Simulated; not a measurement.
# ScZn3: one candidate structure, part 2 of 2

Aim: relax ScZn3 from this start, Li3N type (P6/mmm, No. 191), and see where it ends.

DFT PBE, scalar-relativistic, plane waves, PAW.

### Step 4. The relaxation

Contents of input.yaml:

```yaml
crystal:
  lattice:
    - [4.7188873449, 0.0, 0.0]
    - [-2.3594436725, 4.0866763183, 0.0]
    - [0.0, 0.0, 5.6724561159]
  atoms:
    - { symbol: Sc, position: [0.0, 0.0, 0.0] }
    - { symbol: Zn, position: [0.0, 0.0, 0.5] }
    - { symbol: Zn, position: [0.3333333333, 0.6666666667, 0.0] }
    - { symbol: Zn, position: [0.6666666667, 0.3333333333, 0.0] }
basis:
  ecutwfc: 420
kpoints:
  mp_grid: { grid: [12, 12, 8] }
hamiltonian:
  xc: pbe
scf:
  occupations: { method: gaussian, width: 0.1 }
output:
  forces: true
  stress: true
  eigenvalues: true
relax:
  adjacent_minimum: "off"
  f_tol: 0.01
  max_steps: 80
  cell: { stress_tol: 0.05 }
```

Run with:

```console
$ dft run input.yaml --threads 1 --pin off --max-ram 2560MiB --backend cpu --events-out ev --progress --plain --runs-dir out
```

Standard output, shortened:

```text
Warning: RAYON_NUM_THREADS=1 ignored (pool sized by the plan → 1); use --threads N
[...]
Pseudopotentials: kind: paw
Pseudopotential: Sc, paw, valence charge 11, recommended cutoff 420 eV (normal), Sc.paw
Pseudopotential: Zn, paw, valence charge 12, recommended cutoff 420 eV (normal), Zn.paw
Functional definition: PBE
[...]
Crystal: 4 atoms, lattice volume = 109.391 Å³
[...]
  cell:  # Å, volume = 109.7386 Å³
    - [4.726392555774509, 2.8913236789804506e-11, 0.0]
    - [-2.3631962779122944, 4.093176021543928, 0.0]
    - [0.0, 0.0, 5.672430527207026]
  atoms:
    - { symbol: Sc, position: [-1.6751876827556367e-35, -2.1599897384216875e-35, 0.0] }
    - { symbol: Zn, position: [1.859340980160546e-35, 4.909067587335777e-35, 0.5] }
    - { symbol: Zn, position: [0.3333333333333333, 0.6666666666666667, 0.0] }
    - { symbol: Zn, position: [0.6666666666666667, 0.33333333333333326, 0.0] }
```

It took 67 s on 1 thread of Arm Neoverse V1, shared host; peak memory 0.53 GiB.

Relaxation path:

```csv
step,E - E(step 1) (eV/cell),largest force component (eV/Å),pressure (GPa),volume (Å³)
1,0.0000,0.0000,0.14,109.39
2,-0.0002,0.0000,0.02,109.74
3,-0.0002,0.0000,0.02,109.74
```

Step 1 is the start. Step 3 repeats the geometry before it on a plane-wave basis chosen anew for that cell, so its energy need not be comparable with the rows above.

|  | before | after | change |
| --- | --- | --- | --- |
| a (Å) | 4.719 | 4.726 | +0.2 % |
| b (Å) | 4.719 | 4.726 | +0.2 % |
| c (Å) | 5.672 | 5.672 | 0.0 % |
| volume (Å³/atom) | 27.35 | 27.43 | +0.3 % |
| shortest distance (Å) | 2.724 | 2.729 | +0.2 % |
| space group (0.01 Å) | P6/mmm | P6/mmm | same |

Forces and stress were held to the start's 24 operations: a distortion of lower symmetry was not tested.

### Step 5. Changed: ecutrho_ratio 6, hubbard.sites [{species: Sc, l: d, u_eff: 1.0}], hubbard.double_counting fll

Changes to input.yaml since step 4:

```diff
@@ -12,2 +12,3 @@
   ecutwfc: 420
+  ecutrho_ratio: 6
 kpoints:
@@ -16,2 +17,3 @@
   xc: pbe
+  hubbard: { sites: [{ species: Sc, l: d, u_eff: 1.0 }], double_counting: fll }
 scf:
@@ -20,4 +22,4 @@
   forces: true
+  eigenvalues: true
   stress: true
-  eigenvalues: true
 relax:
```

Run with:

```console
$ dft run input.yaml --threads 1 --pin off --max-ram 2560MiB --backend cpu --events-out ev --progress --plain --runs-dir out
```

Standard output, shortened:

```text
Warning: RAYON_NUM_THREADS=1 ignored (pool sized by the plan → 1); use --threads N
Sc: projections on atomic orbitals take those of the free atom [Ne] 3s2 3p6 3d1 4s2, of charge +0.00 (hamiltonian.pseudopotentials.projection_atoms); the dataset's partial waves leave at most 3.7e-7 of an orbital's norm unspanned inside its sphere
[...]
  cell:  # Å, volume = 111.8714 Å³
    - [4.756094629152542, 2.9094937137703358e-11, 0.0]
    - [-2.378047314601468, 4.118898771634282, 0.0]
    - [0.0, 0.0, 5.710675202538712]
  atoms:
    - { symbol: Sc, position: [-1.0613653541592763e-34, -4.2217981250450906e-35, 0.0] }
    - { symbol: Zn, position: [-9.477771944094362e-35, -1.0112679229871809e-34, 0.49999999999999994] }
    - { symbol: Zn, position: [0.3333333333333333, 0.6666666666666667, 0.0] }
    - { symbol: Zn, position: [0.6666666666666667, 0.3333333333333333, 0.0] }
```

Wall time 2.2 min (1 thread of Arm Neoverse V1, shared host); peak memory 0.76 GiB.

| run | ending | energy change | pressure (GPa) | gap (eV) | force (eV/Å) | cycles | time |
| --- | --- | --- | --- | --- | --- | --- | --- |
| step 4 | converged | 0 | 0.0 | 0.00 | 0.00 | - | 67 s |
| variant | converged | +211.8 meV/atom (U changed: no physical gain or loss) | 0.0 | 0.00 | 0.00 | - | 2.2 min |

Changing the numerical grids and Hubbard U moves the energy by +211.8 meV/atom, and the final volume goes from 109.74 to 111.87 Å³. The U term adds an energy of its own, so the shift says nothing about which run is better. Cost: 2.2 min against 67 s.

### Step 6. Results

The summary covers parts 1 to 2. Changes of volume or cell count from the first structure of part 1.

Formation energies count from the elements, computed with the same settings in runs not shown here.

| quantity | value |
| --- | --- |
| cell | a = 4.726 Å, b = 4.726 Å, c = 5.672 Å, α = 90.00°, β = 90.00°, γ = 120.00° |
| space group | P6/mmm (No. 191) |
| volume | 27.43 Å³/atom |
| gap on the mesh | none (metal) |
| formation energy from the elements | +0.370 eV/atom |

The space group stayed P6/mmm, and from the first guess the volume went from 16.53 to 27.43 Å³/atom. The formation energy of +0.37 eV/atom is positive, so the elements lie lower than this structure; another structure of the compound can lie lower.
